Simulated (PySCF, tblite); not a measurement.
**C₅H₁₁BF₂Si: geometry, infrared bands and NMR shifts**

Wanted: the infrared bands and NMR shifts of C₅H₁₁BF₂Si (`C=C[C@@H]([SiH3])[C@H](C)B(F)F`), by calculation.

The runs use tblite 0.8.0 and PySCF 2.14.0, with density-fitted response routines of our own; the level of theory stands in each step. All values are computed, except where a source is named. Atoms are numbered from 0 throughout.

## (1) Starting geometry

20 atoms, charge 0, multiplicity 1; geometry from: force field or distance geometry start.

Bonds of the start (Å): C0–C1 1.35, C1–C2 1.47, C2–Si3 1.87, C2–C4 1.51, C4–C5 1.52, C4–B6 1.58, B6–F7 1.45, B6–F8 1.46, C0–H9 1.08, C0–H10 1.07, C1–H11 1.08, C2–H12 1.13, Si3–H13 1.49, Si3–H14 1.47, Si3–H15 1.46, C4–H16 1.11, C5–H17 1.13, C5–H18 1.13, C5–H19 1.10.

## (2) Geometry optimisation with GFN2-xTB

What the job is given:

```
{"job": {"kind": "relax", "xc": "GFN2-xTB", "basis": "xTB"}, "charge": 0, "multiplicity": 1}
C      2.281300    -1.156000    -0.535600
C      0.991500    -0.760200    -0.579200
C      0.370200    -0.013300     0.529700
Si     1.174600     1.675800     0.609300
C     -1.123100     0.162400     0.412500
C     -1.870900    -1.162400     0.365700
B     -1.590000     0.967700    -0.867400
F     -2.903600     0.631500    -1.369300
F     -0.611300     1.290300    -1.902000
H      2.715000    -1.714200    -1.358500
H      2.895400    -0.926000     0.311400
H      0.428200    -1.036500    -1.455600
H      0.614500    -0.571700     1.475300
H      2.310300     1.618200     1.571800
H      1.675800     2.033200    -0.720600
H      0.208800     2.669300     1.077600
H     -1.462500     0.733100     1.301300
H     -1.127200    -1.982000     0.574700
H     -2.648300    -1.128300     1.179100
H     -2.333800    -1.320200    -0.623200
```

Launch:

```
> OMP_NUM_THREADS=1 python probes_run.py task.json out
```

This one command runs all jobs of the session in turn.

Standard output:

```text
step      E/eV     max force
  0    -782.56738    3.875
  1    -783.15317    2.249
  2    -783.30774    3.326
  3    -783.46501    0.944
  4    -783.51689    0.601
  5    -783.56562    0.745
  6    -783.58184    0.549
  7    -783.60915    0.414
  8    -783.63076    0.498
  9    -783.65102    0.385
 10    -783.66281    0.244
 11    -783.67211    0.204
 12    -783.67950    0.202
 13    -783.68626    0.212
 14    -783.69176    0.175
 15    -783.69577    0.191
 16    -783.69890    0.157
 17    -783.70137    0.132
 18    -783.70303    0.098
 19    -783.70411    0.082
 20    -783.70498    0.067
 21    -783.70592    0.080
 22    -783.70702    0.082
 23    -783.70825    0.097
 24    -783.70963    0.099
 25    -783.71110    0.089
 26    -783.71241    0.092
 27    -783.71335    0.064
 28    -783.71397    0.047
 29    -783.71451    0.057
 30    -783.71518    0.084
 31    -783.71611    0.110
 32    -783.71735    0.104
 33    -783.71884    0.088
 34    -783.72040    0.090
 35    -783.72211    0.102
 36    -783.72425    0.109
 37    -783.72698    0.117
 38    -783.73027    0.150
 39    -783.73399    0.202
 40    -783.73845    0.218
 41    -783.74463    0.188
 42    -783.75298    0.191
 43    -783.76063    0.240
 44    -783.73230    0.978
 45    -783.76863    0.228
 46    -783.77289    0.220
 47    -783.78435    0.400
 48    -783.79178    0.190
 49    -783.80046    0.165
 50    -783.81046    0.199
 51    -783.81456    0.167
 52    -783.82323    0.177
 53    -783.83016    0.210
 54    -783.83852    0.213
 55    -783.84297    0.339
 56    -783.84009    0.498
 57    -783.85119    0.120
 58    -783.85353    0.122
 59    -783.85820    0.158
 60    -783.86090    0.154
 61    -783.86459    0.150
 62    -783.86787    0.155
 63    -783.87086    0.134
 64    -783.87315    0.097
 65    -783.87463    0.111
 66    -783.87532    0.106
 67    -783.87651    0.112
 68    -783.87761    0.084
 69    -783.87986    0.084
 70    -783.88102    0.100
 71    -783.88243    0.089
 72    -783.88354    0.059
 73    -783.88442    0.068
 74    -783.88504    0.055
 75    -783.88561    0.062
 76    -783.88616    0.069
 77    -783.88676    0.057
 78    -783.88739    0.077
 79    -783.88800    0.057
 80    -783.88849    0.053
 81    -783.88892    0.037
 82    -783.88937    0.047
 83    -783.88994    0.056
 84    -783.89058    0.064
 85    -783.89118    0.074
 86    -783.89169    0.057
 87    -783.89216    0.044
 88    -783.89258    0.043
 89    -783.89289    0.031
 90    -783.89307    0.033
 91    -783.89320    0.033
 92    -783.89339    0.035
 93    -783.89370    0.044
 94    -783.89402    0.041
 95    -783.89429    0.049
 96    -783.89452    0.051
 97    -783.89481    0.047
 98    -783.89521    0.049
 99    -783.89566    0.051
100    -783.89600    0.054
101    -783.89629    0.053
102    -783.89656    0.039
103    -783.89686    0.038
104    -783.89714    0.036
105    -783.89733    0.027
106    -783.89745    0.027
107    -783.89757    0.030
108    -783.89772    0.028
109    -783.89790    0.030
110    -783.89808    0.033
111    -783.89824    0.030
112    -783.89841    0.027
113    -783.89862    0.029
114    -783.89887    0.028
115    -783.89908    0.030
116    -783.89922    0.023
117    -783.89933    0.020
118    -783.89943    0.021
119    -783.89955    0.029
120    -783.89967    0.021
121    -783.89977    0.017
122    -783.89982    0.014
123    -783.89985    0.011
124    -783.89989    0.011
125    -783.89992    0.010
```

The steps of the relaxation: (not every step is listed)

```tsv
step	energy from step 0 (eV)	largest force (eV/Å)
0	0.0000	3.8751
1	-0.5858	2.2491
2	-0.7404	3.3264
3	-0.8976	0.9444
4	-0.9495	0.6010
5	-0.9982	0.7449
6	-1.0145	0.5489
7	-1.0418	0.4142
8	-1.0634	0.4982
19	-1.1367	0.0817
30	-1.1478	0.0842
41	-1.1773	0.1880
52	-1.2559	0.1771
63	-1.3035	0.1345
74	-1.3177	0.0554
85	-1.3238	0.0740
96	-1.3271	0.0510
107	-1.3302	0.0297
118	-1.3321	0.0211
120	-1.3323	0.0210
121	-1.3324	0.0170
122	-1.3324	0.0143
123	-1.3325	0.0112
124	-1.3325	0.0112
125	-1.3325	0.0098
```

Distances of close pairs at the start and the end, largest changes first:

```tsv
bond	before (Å)	after (Å)	change (Å)
B6–F8	1.460	1.321	-0.139
B6–F7	1.446	1.318	-0.128
C2–Si3	1.873	1.921	+0.049
C5–H17	1.126	1.088	-0.038
C5–H18	1.126	1.087	-0.038
C2–C4	1.508	1.545	+0.037
C2–H12	1.125	1.096	-0.029
C0–C1	1.350	1.321	-0.029
```

The end geometry stands in the next job.

## (3) Vibrational analysis with GFN2-xTB

What the job is given:

```
{"job": {"kind": "ir", "xc": "GFN2-xTB", "basis": "xTB"}, "charge": 0, "multiplicity": 1}
C      1.989542    -1.522495    -0.563807
C      1.026196    -0.624292    -0.669385
C      0.416227     0.112331     0.473371
Si     1.217117     1.856028     0.567888
C     -1.124330     0.148022     0.356132
C     -1.698192    -1.264495     0.535409
B     -1.593938     0.832265    -0.993004
F     -2.348059     0.244007    -1.899448
F     -1.290760     2.081024    -1.299987
H      2.419454    -2.006775    -1.423570
H      2.390139    -1.806971     0.395593
H      0.638812    -0.352780    -1.645502
H      0.664809    -0.416708     1.400142
H      2.530619     1.667485     1.188960
H      1.388767     2.439244    -0.758259
H      0.373806     2.704946     1.412134
H     -1.491630     0.767103     1.185900
H     -1.431417    -1.661817     1.512570
H     -2.782102    -1.254335     0.448078
H     -1.300208    -1.931110    -0.226252
```

Standard output:

```text
mode    cm-1     km/mol
  1      23.3      0.02
  2      46.5      0.46
  3      74.4      0.08
  4      88.7      1.33
  5     150.3      1.50
  6     171.2      0.36
  7     183.6      0.71
  8     204.4      0.28
  9     230.0      0.39
 10     297.3      2.72
 11     306.3      1.91
 12     410.2     18.39
 13     442.7     20.73
 14     465.4     14.98
 15     537.6     49.79
 16     544.7     28.84
 17     595.3     24.92
 18     650.7     65.32
 19     709.7     35.53
 20     758.3    118.31
 21     776.3    145.82
 22     788.4    219.26
 23     802.3    276.84
 24     880.4     16.76
 25     930.0      6.21
 26     981.0      0.24
 27    1015.4      4.68
 28    1023.2      8.09
 29    1060.0     37.35
 30    1089.1      7.33
 31    1146.2     24.85
 32    1178.8     21.90
 33    1211.8     41.47
 34    1231.6    191.86
 35    1267.1    308.64
 36    1279.1     81.65
 37    1303.1     11.92
 38    1328.7     88.95
 39    1414.0      1.44
 40    1416.9      5.91
 41    1498.0      5.24
 42    1501.5      5.81
 43    1703.4     27.55
 44    2257.8    230.95
 45    2259.7    370.38
 46    2311.6    246.06
 47    2895.7     33.80
 48    2918.1     42.64
 49    3024.6     15.63
 50    3026.5     68.04
 51    3035.9     33.53
 52    3043.0     18.49
 53    3098.2     21.59
 54    3126.0     46.28
```

The strongest bands and the atoms that carry them (share of the mass-weighted mode):

```tsv
cm⁻¹	km/mol	atoms
776	145.8	H13 25 %, H15 24 %, C2 16 %
788	219.3	H15 20 %, H14 19 %, C2 16 %, Si3 12 %
802	276.8	H14 46 %, H13 42 %
1232	191.9	B6 37 %, H12 22 %, F8 12 %
1267	308.6	B6 57 %, F7 16 %, H16 10 %
2258	230.9	H13 84 %, H15 13 %
2260	370.4	H15 84 %, H13 12 %
2312	246.1	H14 97 %
```

## (4) Nuclear shieldings: PBE0/pcSseg-1

Same as in step 3 but for these lines:

```diff
@@ -1,2 +1,2 @@
-{"job": {"kind": "ir", "xc": "GFN2-xTB", "basis": "xTB"}, "charge": 0, "multiplicity": 1}
+{"job": {"kind": "nmr", "xc": "PBE0", "basis": "pcSseg-1"}, "charge": 0, "multiplicity": 1}
 C      1.989542    -1.522495    -0.563807
```

Method: GIAO PBE0/pcSseg-1 NMR shielding, non-relativistic, gas phase.

Standard output:

```text
coarse grid: 17136 points
cycle   1  E = -710.4857073271  dE =  8.476e-01  |g| = 6.898e-01  |ddm| = 3.904e+00
cycle   2  E = -710.4392076240  dE =  4.650e-02  |g| = 9.097e-01  |ddm| = 9.850e-01
cycle   3  E = -710.5755719434  dE = -1.364e-01  |g| = 6.239e-02  |ddm| = 5.460e-01
cycle   4  E = -710.5761724889  dE = -6.005e-04  |g| = 3.099e-02  |ddm| = 7.005e-02
cycle   5  E = -710.5763825898  dE = -2.101e-04  |g| = 7.504e-03  |ddm| = 3.185e-02
cycle   6  E = -710.5763938489  dE = -1.126e-05  |g| = 3.356e-03  |ddm| = 9.445e-03
cycle   7  E = -710.5763966208  dE = -2.772e-06  |g| = 5.218e-04  |ddm| = 2.969e-03
final grid: 161480 points
cycle   8  E = -710.6373293609  dE = -7.952e-05  |g| = 7.972e-03  |ddm| = 3.615e-02
cycle   9  E = -710.6373240832  dE =  5.278e-06  |g| = 9.077e-03  |ddm| = 1.510e-02
cycle  10  E = -710.6373453294  dE = -2.125e-05  |g| = 9.804e-04  |ddm| = 8.666e-03
cycle  11  E = -710.6373455206  dE = -1.911e-07  |g| = 4.095e-04  |ddm| = 1.178e-03
cycle  12  E = -710.6373455593  dE = -3.873e-08  |g| = 1.024e-04  |ddm| = 3.861e-04
cycle  13  E = -710.6373455618  dE = -2.482e-09  |g| = 2.596e-05  |ddm| = 1.190e-04
cycle  14  E = -710.6373455619  dE = -1.430e-10  |g| = 6.740e-06  |ddm| = 2.663e-05
converged SCF energy = -710.6373455619

GIAO shielding tensors (ppm)
atom      isotropic    diamagn.    paramagn.     s11        s22        s33       span
  0 C       65.479     253.435    -187.956    -49.093     87.084    158.446    207.539
  1 C       37.917     260.162    -222.245    -79.263     50.382    142.630    221.894
  2 C      148.776     252.137    -103.361    139.281    147.121    159.926     20.645
  3 Si     408.697     881.032    -472.335    371.834    392.667    461.591     89.756
  4 C      160.450     253.948     -93.498    153.864    156.619    170.868     17.004
  5 C      168.503     247.028     -78.525    151.456    169.355    184.699     33.244
  6 B       71.103     195.500    -124.397     43.021     78.818     91.470     48.449
  7 F      232.338     467.491    -235.154     43.269    282.889    370.856    327.587
  8 F      238.007     470.308    -232.301     62.978    285.895    365.147    302.169
  9 H       26.439      29.703      -3.264     22.797     25.278     31.240      8.443
 10 H       26.261      32.106      -5.844     22.312     25.568     30.904      8.593
 11 H       26.178      34.277      -8.099     22.975     25.336     30.223      7.248
 12 H       29.734      35.364      -5.630     26.715     29.134     33.352      6.636
 13 H       27.884      29.817      -1.933     24.171     26.097     33.384      9.213
 14 H       27.825      29.937      -2.112     24.594     26.968     31.913      7.319
 15 H       27.707      30.206      -2.498     24.342     25.842     32.938      8.596
 16 H       30.174      33.295      -3.121     25.412     29.548     35.563     10.151
 17 H       30.919      30.629       0.290     26.408     28.725     37.624     11.216
 18 H       30.431      29.122       1.310     25.381     28.179     37.734     12.353
 19 H       30.245      31.037      -0.792     26.340     29.595     34.801      8.462
```

Run time: 78 s. Hardware: 1 thread of Arm Neoverse N1, shared host; peak memory 1 GiB.

The references, computed at this level on geometries of the same kind, shield at (ppm): ¹H TMS 31.72, ¹³C TMS 186.9, ²⁹Si TMS 349.2, ¹⁹F CFCl3 170.9, ¹¹B BF3·OEt2 100.1. Their shielding less the atom's gives the shift. The references are single molecules in the gas phase, so shifts against H2O, NH3, PH3, H3PO4 or CFCl3 are not on the usual liquid scales and can be off by tens of ppm. Atoms listed in one row are averaged.

```tsv
atoms	environment	σ (ppm)	δ (ppm)	δ scaled to CDCl3
C1	alkene CH	37.9	149.0	143.5
C0	terminal =CH2 carbon	65.5	121.4	116.6
C2	allylic sp3 CH bonded to Si	148.8	38.1	35.3
C4	sp3 CH bonded to B	160.5	26.5	23.9
C5	methyl carbon	168.5	18.4	16.1
H11	hydrogen on an alkene CH	26.18	5.54	5.33
H10	hydrogen on a terminal =CH2 carbon	26.26	5.46	5.25
H9	hydrogen on a terminal =CH2 carbon	26.44	5.28	5.08
H13, H14, H15	hydrogen on a silicon bonded to C	27.81	3.91	–
H12	hydrogen on an allylic sp3 CH bonded to Si	29.73	1.98	1.97
H16	hydrogen on an sp3 CH bonded to B	30.17	1.54	1.56
H17, H18, H19	hydrogen on a methyl carbon	30.53	1.19	1.22
Si3	silicon bonded to C, 3 H	408.7	-59.5	–
B6	boron bonded to C, 2 F	71.1	29.0	–
F7, F8	fluorine bonded to B	235.2	-64.2	–
```

The scaled column applies a straight-line fit of computed shieldings to shifts measured in CDCl3, and one for carbons that bear F (root-mean-square error 0.16 ppm for H, 1.9 ppm for C).

The run also stored atomic charges by several schemes (e):

```tsv
atoms	Mulliken	IAO	Hirshfeld	ESP fit
C0	-0.11	-0.33	-0.10	-0.44
C1	-0.24	-0.13	-0.04	-0.10
C2	-0.48	-0.36	-0.10	-0.27
Si3	0.55	0.60	0.30	0.30
C4	-0.49	-0.28	-0.10	0.05
C5	-0.20	-0.41	-0.12	-0.43
B6	0.79	0.72	0.31	0.63
F7, F8	-0.29	-0.31	-0.13	-0.28
```

Mayer bond orders: C0–C1 1.98, C1–C2 0.99, C2–Si3 0.85, C2–C4 1.00, C4–C5 1.03, C4–B6 0.94, B6–F7 1.13, B6–F8 1.09.

## (5) What came out

```
                                                                 quantity                                         value
                                strongest single infrared mode (GFN2-xTB)                         2260 cm⁻¹, 370 km/mol
                                             zero-point energy (GFN2-xTB)                                 92.5 kcal/mol
                                   ¹³C shifts against TMS (PBE0/pcSseg-1)            149.0, 121.4, 38.1, 26.5, 18.4 ppm
   ¹H shifts against TMS (PBE0/pcSseg-1, means over atoms taken as alike)  5.54, 5.46, 5.28, 3.91, 1.98, 1.54, 1.19 ppm
                                  ²⁹Si shifts against TMS (PBE0/pcSseg-1)                                     -59.5 ppm
                              ¹¹B shifts against BF3·OEt2 (PBE0/pcSseg-1)                                      29.0 ppm
¹⁹F shifts against CFCl3 (PBE0/pcSseg-1, means over atoms taken as alike)                                     -64.2 ppm
```

Over 125 steps the energy fell by 1.333 eV; of the close pairs, B6–F8 changed most, 1.460 to 1.321 Å. All 54 modes are real, so the xTB geometry is a minimum. GFN2-xTB is a fitted tight-binding method: band positions and strengths are rough. Its intensities can rank the bands wrongly. The most deshielded carbon is C1 (alkene CH), at 149.0 ppm: the olefinic region. H11 (hydrogen on an alkene CH) lies farthest downfield among hydrogen, at 5.54 ppm; olefinic region. At PBE0/pcSseg-1: Shielding is most anisotropic at F7, F8 (span 315 ppm, paramagnetic term -234 ppm).
